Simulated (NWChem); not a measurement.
C5H8; SMILES CCC#CC

All runs: NWChem. All runs use the structure optimised with B3LYP/6-31G* (spherical d). Level SCAN/def2-SVP: energy and gradient on several grids; changes count from the extra-fine grid, which is no exact limit either.

```json
[
 {"grid": "xcoarse", "size of the energy change (μHa)": "20000", "largest change of a gradient component (μHa/bohr)": "10000", "time, medium = 1 (rough)": "about 1"},
 {"grid": "coarse", "size of the energy change (μHa)": "10000", "largest change of a gradient component (μHa/bohr)": "1000", "time, medium = 1 (rough)": "about 1"},
 {"grid": "medium", "size of the energy change (μHa)": "100", "largest change of a gradient component (μHa/bohr)": "4000", "time, medium = 1 (rough)": "about 1"},
 {"grid": "fine", "size of the energy change (μHa)": "4000", "largest change of a gradient component (μHa/bohr)": "2000", "time, medium = 1 (rough)": "about 1"},
 {"grid": "xfine", "size of the energy change (μHa)": "< 10", "largest change of a gradient component (μHa/bohr)": "< 30", "time, medium = 1 (rough)": "3"}
]
```
